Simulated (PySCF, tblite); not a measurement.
**C₇H₁₃BFN: geometry, infrared bands and NMR shifts**

What infrared bands and NMR shifts should C₇H₁₃BFN (`F/C=C\CBN1CCCC1`) show?

The runs use tblite 0.8.0 and PySCF 2.14.0, with density-fitted response routines of our own; the level of theory stands in each step. All values are computed, except where a source is named. Atoms count from 0, in the outputs and in this text.

## 1. Starting geometry

23 atoms, charge 0, multiplicity 1; geometry from: force field or distance geometry start.

Bonds of the start (Å): F0–C1 1.38, C1–C2 1.33, C2–C3 1.51, C3–B4 1.59, B4–N5 1.50, N5–C6 1.45, C6–C7 1.52, C7–C8 1.51, C8–C9 1.51, C9–N5 1.46, C1–H10 1.08, C2–H11 1.09, C3–H12 1.11, C3–H13 1.12, B4–H14 1.19, C6–H15 1.10, C6–H16 1.11, C7–H17 1.10, C7–H18 1.10, C8–H19 1.12, C8–H20 1.12, C9–H21 1.11, C9–H22 1.12.

## 2. Geometry optimisation with GFN2-xTB

Job settings and geometry (Å):

```
{"job": {"kind": "relax", "xc": "GFN2-xTB", "basis": "xTB"}, "charge": 0, "multiplicity": 1}
F      4.355100    -0.455300     0.961300
C      4.142400     0.066100    -0.296800
C      2.921100     0.019700    -0.824300
C      1.763400    -0.574500    -0.065800
B      0.711700     0.605000     0.102000
N     -0.611200     0.314800     0.743700
C     -1.110500    -0.997200     0.393800
C     -2.595300    -0.784100     0.656200
C     -2.804100     0.467100    -0.166800
C     -1.574600     1.266000     0.192800
H      4.951000     0.501600    -0.866800
H      2.763000     0.432900    -1.821400
H      2.059300    -0.917000     0.948200
H      1.276200    -1.383100    -0.664000
H      0.827700     1.635000    -0.487000
H     -0.933900    -1.199500    -0.669700
H     -0.729100    -1.809200     1.041900
H     -3.206700    -1.633400     0.319400
H     -2.676400    -0.516300     1.723800
H     -2.780200     0.210900    -1.255900
H     -3.755800     0.983600     0.125000
H     -1.852200     2.059400     0.920400
H     -1.145700     1.734500    -0.727000
```

Launch:

```
$ OMP_NUM_THREADS=1 python probes_run.py task.json out
```

One launch serves the whole session: the jobs run in the order shown.

What it wrote:

```text
step      E/eV     max force
  0    -829.06085    3.846
  1    -829.41141    1.913
  2    -829.59133    1.967
  3    -829.74077    1.211
  4    -829.84746    0.936
  5    -829.95180    0.902
  6    -830.16328    1.185
  7    -830.26701    0.703
  8    -830.33512    0.548
  9    -830.38453    0.490
 10    -830.42989    0.638
 11    -830.47512    0.615
 12    -830.50213    0.350
 13    -830.51635    0.286
 14    -830.52573    0.223
 15    -830.53381    0.230
 16    -830.54008    0.186
 17    -830.54480    0.139
 18    -830.54889    0.145
 19    -830.55302    0.120
 20    -830.55672    0.116
 21    -830.55918    0.094
 22    -830.56059    0.065
 23    -830.56165    0.066
 24    -830.56269    0.068
 25    -830.56375    0.080
 26    -830.56490    0.087
 27    -830.56630    0.076
 28    -830.56808    0.103
 29    -830.57013    0.114
 30    -830.57198    0.091
 31    -830.57337    0.075
 32    -830.57451    0.069
 33    -830.57562    0.081
 34    -830.57667    0.097
 35    -830.57763    0.085
 36    -830.57850    0.065
 37    -830.57929    0.062
 38    -830.58003    0.062
 39    -830.58071    0.056
 40    -830.58135    0.050
 41    -830.58200    0.058
 42    -830.58265    0.056
 43    -830.58333    0.064
 44    -830.58407    0.079
 45    -830.58485    0.074
 46    -830.58558    0.057
 47    -830.58622    0.056
 48    -830.58681    0.064
 49    -830.58744    0.068
 50    -830.58806    0.053
 51    -830.58857    0.039
 52    -830.58891    0.033
 53    -830.58917    0.032
 54    -830.58941    0.033
 55    -830.58965    0.031
 56    -830.58984    0.026
 57    -830.58997    0.029
 58    -830.59008    0.024
 59    -830.59018    0.020
 60    -830.59029    0.020
 61    -830.59039    0.021
 62    -830.59050    0.024
 63    -830.59063    0.028
 64    -830.59080    0.031
 65    -830.59102    0.035
 66    -830.59131    0.041
 67    -830.59169    0.046
 68    -830.59211    0.044
 69    -830.59254    0.042
 70    -830.59291    0.042
 71    -830.59323    0.035
 72    -830.59348    0.032
 73    -830.59368    0.027
 74    -830.59385    0.026
 75    -830.59403    0.033
 76    -830.59422    0.032
 77    -830.59438    0.024
 78    -830.59450    0.022
 79    -830.59461    0.022
 80    -830.59477    0.025
 81    -830.59495    0.024
 82    -830.59511    0.026
 83    -830.59524    0.025
 84    -830.59539    0.027
 85    -830.59559    0.033
 86    -830.59581    0.031
 87    -830.59604    0.032
 88    -830.59628    0.037
 89    -830.59657    0.041
 90    -830.59696    0.043
 91    -830.59737    0.038
 92    -830.59769    0.031
 93    -830.59797    0.037
 94    -830.59829    0.042
 95    -830.59871    0.042
 96    -830.59907    0.043
 97    -830.59934    0.038
 98    -830.59950    0.039
 99    -830.59967    0.029
100    -830.59978    0.021
101    -830.59985    0.019
102    -830.59992    0.018
103    -830.60000    0.017
104    -830.60008    0.021
105    -830.60014    0.013
106    -830.60018    0.013
107    -830.60023    0.014
108    -830.60030    0.025
109    -830.60040    0.028
110    -830.60048    0.018
111    -830.60055    0.019
112    -830.60062    0.019
113    -830.60072    0.028
114    -830.60082    0.025
115    -830.60091    0.018
116    -830.60100    0.021
117    -830.60109    0.022
118    -830.60118    0.021
119    -830.60128    0.019
120    -830.60137    0.016
121    -830.60143    0.016
122    -830.60148    0.014
123    -830.60152    0.014
124    -830.60157    0.016
125    -830.60163    0.016
126    -830.60169    0.018
127    -830.60174    0.018
128    -830.60182    0.019
129    -830.60190    0.020
130    -830.60199    0.017
131    -830.60207    0.020
132    -830.60212    0.016
133    -830.60217    0.015
134    -830.60222    0.014
135    -830.60230    0.014
136    -830.60238    0.018
137    -830.60246    0.023
138    -830.60254    0.022
139    -830.60263    0.018
140    -830.60272    0.020
141    -830.60280    0.018
142    -830.60289    0.019
143    -830.60298    0.025
144    -830.60314    0.030
145    -830.60341    0.032
146    -830.60374    0.040
147    -830.60410    0.038
148    -830.60451    0.050
149    -830.60487    0.047
150    -830.60509    0.071
151    -830.60542    0.024
152    -830.60560    0.018
153    -830.60576    0.021
154    -830.60580    0.014
155    -830.60585    0.009
```

The steps of the relaxation: (not every step is listed)

```csv
step,energy from step 0 (eV),largest force (eV/Å)
0,0.0000,3.8460
1,-0.3506,1.9126
2,-0.5305,1.9670
3,-0.6799,1.2106
4,-0.7866,0.9363
5,-0.8910,0.9017
6,-1.1024,1.1847
7,-1.2062,0.7031
8,-1.2743,0.5479
22,-1.4997,0.0649
36,-1.5177,0.0651
50,-1.5272,0.0531
64,-1.5299,0.0314
78,-1.5337,0.0221
92,-1.5368,0.0311
106,-1.5393,0.0131
120,-1.5405,0.0158
134,-1.5414,0.0145
148,-1.5437,0.0502
150,-1.5442,0.0709
151,-1.5446,0.0235
152,-1.5448,0.0177
153,-1.5449,0.0205
154,-1.5450,0.0142
155,-1.5450,0.0093
```

Distances of close pairs at the start and the end, largest changes first:

```csv
bond,before (Å),after (Å),change (Å)
B4–N5,1.499,1.377,-0.121
C8–H20,1.121,1.088,-0.033
C8–H19,1.119,1.091,-0.028
C9–H22,1.118,1.091,-0.027
F0–C1,1.378,1.355,-0.024
C3–H13,1.118,1.094,-0.023
B4–H14,1.192,1.173,-0.019
C3–H12,1.110,1.092,-0.018
```

The final coordinates are the input of the step that follows.

## 3. Vibrational analysis with GFN2-xTB

Job settings and geometry (Å):

```
{"job": {"kind": "ir", "xc": "GFN2-xTB", "basis": "xTB"}, "charge": 0, "multiplicity": 1}
F      4.057687    -0.448118     1.315369
C      4.159146    -0.004537     0.039303
C      3.141937    -0.042508    -0.801491
C      1.771479    -0.524603    -0.472610
B      0.680925     0.646156    -0.414954
N     -0.607594     0.352581    -0.026453
C     -1.098719    -0.969579     0.342593
C     -2.543370    -0.767528     0.803489
C     -2.968287     0.475420     0.027803
C     -1.695488     1.316212     0.072290
H      5.153053     0.360897    -0.170565
H      3.307542     0.334799    -1.799582
H      1.802142    -1.056452     0.480579
H      1.465141    -1.253469    -1.229370
H      0.944616     1.750952    -0.708338
H     -1.058957    -1.632324    -0.529894
H     -0.476347    -1.410138     1.125494
H     -3.168743    -1.633756     0.597349
H     -2.572094    -0.564002     1.874751
H     -3.208574     0.212439    -1.003410
H     -3.822796     0.983951     0.469417
H     -1.631413     1.854362     1.026919
H     -1.636039     2.046228    -0.735674
```

What it wrote:

```text
mode    cm-1     km/mol
  1      27.2      1.38
  2      37.4      0.89
  3      54.8      0.43
  4     110.6      1.89
  5     158.9      0.54
  6     226.4      2.94
  7     235.2      7.34
  8     248.1      0.95
  9     349.0      2.64
 10     375.3      1.43
 11     460.9      4.51
 12     577.0      3.00
 13     596.4      1.77
 14     618.3      0.94
 15     680.4      6.09
 16     763.0     15.74
 17     825.5      1.12
 18     866.4     67.99
 19     874.0      5.41
 20     877.6     26.31
 21     897.1      8.41
 22     940.7     15.22
 23     944.2     16.13
 24     987.5     48.60
 25     989.9      9.33
 26    1010.8      4.91
 27    1048.9     19.56
 28    1077.7     33.92
 29    1093.6      3.39
 30    1114.0      3.98
 31    1143.2     18.36
 32    1149.2     16.11
 33    1162.5      4.31
 34    1187.4     29.66
 35    1215.2      1.23
 36    1223.0     21.95
 37    1226.0     27.13
 38    1255.8      3.85
 39    1289.5      0.93
 40    1311.5     55.68
 41    1314.1     10.89
 42    1315.6      4.39
 43    1319.1      1.24
 44    1456.2     56.87
 45    1474.0    130.97
 46    1479.5      0.61
 47    1487.8     57.64
 48    1489.8     14.17
 49    1500.5      3.91
 50    1723.9     39.87
 51    2609.9    150.38
 52    2894.1     43.18
 53    2905.3     42.11
 54    2937.0     45.68
 55    2957.7     29.35
 56    2981.7     20.76
 57    2984.6      8.80
 58    2988.3     27.61
 59    2998.8     92.17
 60    3020.1     37.88
 61    3023.7     56.42
 62    3076.1      6.89
 63    3090.5     65.35
```

Which atoms move in the most intense modes:

```csv
cm⁻¹,km/mol,atoms
866,68.0,"H11 22 %, B4 16 %, H14 15 %, C3 15 %"
1456,56.9,"H12 40 %, H13 36 %"
1474,131.0,"N5 23 %, B4 19 %"
1488,57.6,"H21 19 %, H22 17 %, N5 16 %, B4 13 %"
2610,150.4,H14 92 %
2999,92.2,"H18 45 %, H19 41 %"
3024,56.4,"H20 50 %, H17 39 %"
3090,65.3,"H11 55 %, H10 37 %"
```

## 4. Shielding tensors: PBE0/pcSseg-1

Same as in step 3 but for these lines:

```diff
@@ -1,2 +1,2 @@
-{"job": {"kind": "ir", "xc": "GFN2-xTB", "basis": "xTB"}, "charge": 0, "multiplicity": 1}
+{"job": {"kind": "nmr", "xc": "PBE0", "basis": "pcSseg-1"}, "charge": 0, "multiplicity": 1}
 F      4.057687    -0.448118     1.315369
```

With the program's defaults for keys left out, this is: GIAO PBE0/pcSseg-1 NMR shielding, non-relativistic, gas phase.

What it wrote:

```text
coarse grid: 18896 points
cycle   1  E = -453.3125260165  dE =  1.284e+00  |g| = 5.601e-01  |ddm| = 4.159e+00
cycle   2  E = -453.2865217849  dE =  2.600e-02  |g| = 6.874e-01  |ddm| = 9.925e-01
cycle   3  E = -453.3821770377  dE = -9.566e-02  |g| = 9.733e-02  |ddm| = 5.695e-01
cycle   4  E = -453.3840986592  dE = -1.922e-03  |g| = 3.812e-02  |ddm| = 9.930e-02
cycle   5  E = -453.3844160025  dE = -3.173e-04  |g| = 1.225e-02  |ddm| = 3.681e-02
cycle   6  E = -453.3844437158  dE = -2.771e-05  |g| = 4.515e-03  |ddm| = 1.337e-02
cycle   7  E = -453.3844480286  dE = -4.313e-06  |g| = 7.323e-04  |ddm| = 3.876e-03
final grid: 182096 points
cycle   8  E = -453.4486676080  dE = -6.933e-05  |g| = 9.773e-03  |ddm| = 3.886e-02
cycle   9  E = -453.4486580384  dE =  9.570e-06  |g| = 1.192e-02  |ddm| = 1.841e-02
cycle  10  E = -453.4486919299  dE = -3.389e-05  |g| = 1.475e-03  |ddm| = 1.008e-02
cycle  11  E = -453.4486923423  dE = -4.123e-07  |g| = 3.517e-04  |ddm| = 1.363e-03
cycle  12  E = -453.4486923649  dE = -2.265e-08  |g| = 1.177e-04  |ddm| = 3.288e-04
cycle  13  E = -453.4486923681  dE = -3.150e-09  |g| = 3.261e-05  |ddm| = 1.301e-04
cycle  14  E = -453.4486923683  dE = -2.375e-10  |g| = 1.125e-05  |ddm| = 3.334e-05
converged SCF energy = -453.4486923683

GIAO shielding tensors (ppm)
atom      isotropic    diamagn.    paramagn.     s11        s22        s33       span
  0 F      308.463     478.183    -169.720    212.891    291.853    420.645    207.754
  1 C       31.737     241.188    -209.451    -59.279     76.222     78.269    137.548
  2 C       66.040     256.203    -190.164    -46.697     89.968    154.847    201.544
  3 C      167.879     253.835     -85.957    153.975    169.505    180.158     26.183
  4 B       61.110     197.475    -136.365     26.865     49.170    107.296     80.431
  5 N      118.508     325.940    -207.432      3.186    156.982    195.356    192.170
  6 C      136.316     246.010    -109.694    107.692    136.375    164.881     57.189
  7 C      156.758     251.214     -94.455    133.654    166.161    170.460     36.806
  8 C      156.255     251.702     -95.447    135.836    165.645    167.284     31.449
  9 C      130.140     241.833    -111.693     93.596    132.172    164.652     71.056
 10 H       24.923      25.528      -0.605     22.082     25.394     27.295      5.213
 11 H       26.395      29.756      -3.360     24.919     25.193     29.074      4.155
 12 H       29.317      34.787      -5.470     23.560     31.361     33.029      9.469
 13 H       30.467      33.699      -3.233     24.782     31.177     35.441     10.660
 14 H       26.599      33.770      -7.172     24.621     25.420     29.755      5.133
 15 H       28.450      32.748      -4.297     23.171     28.326     33.853     10.682
 16 H       28.182      32.903      -4.721     22.838     28.721     32.986     10.148
 17 H       29.729      29.457       0.272     25.356     27.006     36.825     11.468
 18 H       29.821      30.882      -1.061     25.027     27.885     36.551     11.524
 19 H       29.942      30.540      -0.598     25.693     27.548     36.585     10.891
 20 H       29.897      28.493       1.404     25.572     26.844     37.276     11.704
 21 H       28.119      29.969      -1.850     22.824     27.185     34.347     11.523
 22 H       27.959      29.743      -1.784     23.330     27.485     33.060      9.730
```

It took 2.4 min on 1 thread of Intel Xeon at 2.50GHz, shared host; peak memory 1.1 GiB.

Shifts follow as δ = σ(reference) − σ, with reference shieldings (ppm) from runs at the same level and on the same kind of geometry: ¹H TMS 31.72, ¹³C TMS 186.9, ¹⁹F CFCl3 170.9, ¹⁵N NH3 267.7, ¹¹B BF3·OEt2 100.1. The references are single molecules in the gas phase, so shifts against H2O, NH3, PH3, H3PO4 or CFCl3 are not on the usual liquid scales and can be off by tens of ppm. Atoms listed in one row are averaged.

```csv
atoms,environment,σ (ppm),δ (ppm),δ scaled to CDCl3
C1,alkene CH,31.7,155.2,149.5
C2,alkene CH,66.0,120.9,116.1
"C6, C9",sp3 CH2 bonded to N,133.2,53.7,50.5
"C7, C8",sp3 CH2 in a ring,156.5,30.4,27.8
C3,allylic sp3 CH2 bonded to B,167.9,19.0,16.7
H10,hydrogen on an alkene CH,24.92,6.79,6.51
H11,hydrogen on an alkene CH,26.40,5.32,5.12
H14,"hydrogen on a boron bonded to C, N",26.60,5.12,–
"H15, H16, H21, H22",hydrogen on an sp3 CH2 bonded to N,28.18,3.54,3.44
"H17, H18, H19, H20",hydrogen on an sp3 CH2 in a ring,29.85,1.87,1.87
"H12, H13",hydrogen on an allylic sp3 CH2 bonded to B,29.89,1.83,1.83
F0,vinylic fluorine,308.5,-137.5,–
B4,"boron bonded to C, N, H",61.1,39.0,–
N5,"nitrogen bonded to 2 C, B, in a 5-membered ring",118.5,149.2,–
```

The scaled column applies a straight-line fit of computed shieldings to shifts measured in CDCl3, and one for carbons that bear F (root-mean-square error 0.16 ppm for H, 1.9 ppm for C).

Charges from the same density, by scheme (e):

```csv
atoms,Mulliken,IAO,Hirshfeld,ESP fit
F0,-0.30,-0.29,-0.10,-0.14
C1,0.24,0.11,0.02,-0.02
C2,-0.27,-0.18,-0.07,-0.39
C3,-0.44,-0.41,-0.14,0.07
B4,0.38,0.10,0.12,0.15
N5,-0.66,-0.21,-0.10,-0.10
"C6, C9",0.03,-0.15,-0.02,-0.05
"C7, C8",-0.25,-0.26,-0.07,-0.08
```

Mayer bond orders: F0–C1 0.94, C1–C2 1.89, C2–C3 1.05, C3–B4 0.92, B4–N5 1.33, N5–C6 0.92, C6–C7 1.03, C7–C8 1.04, C8–C9 1.02, C9–N5 0.92.

Ring of atoms N5, C6, C7, C8, C9: NICS(0) -5.8, NICS(1) -3.2, NICS(1)zz -4.2 ppm (means of both faces).

## 5. Outcome

```
                                                               quantity                                   value
                              strongest single infrared mode (GFN2-xTB)                   2610 cm⁻¹, 150 km/mol
                                           zero-point energy (GFN2-xTB)                          120.5 kcal/mol
¹³C shifts against TMS (PBE0/pcSseg-1, means over atoms taken as alike)      155.2, 120.9, 53.7, 30.4, 19.0 ppm
 ¹H shifts against TMS (PBE0/pcSseg-1, means over atoms taken as alike)  6.79, 5.32, 5.12, 3.54, 1.87, 1.83 ppm
                               ¹⁹F shifts against CFCl3 (PBE0/pcSseg-1)                              -137.5 ppm
                            ¹¹B shifts against BF3·OEt2 (PBE0/pcSseg-1)                                39.0 ppm
                                 ¹⁵N shifts against NH3 (PBE0/pcSseg-1)                               149.2 ppm
```

**Reading.** The optimisation took 155 steps and gained 1.545 eV; among the close pairs (by a distance rule), B4–N5 changed most, from 1.499 to 1.377 Å. All 63 modes are real, so the xTB geometry is a minimum. The strongest single mode, at 2610 cm⁻¹, moves mainly H14. Unscaled tight-binding wavenumbers are off by several per cent, some by more. Its intensities can rank the bands wrongly.
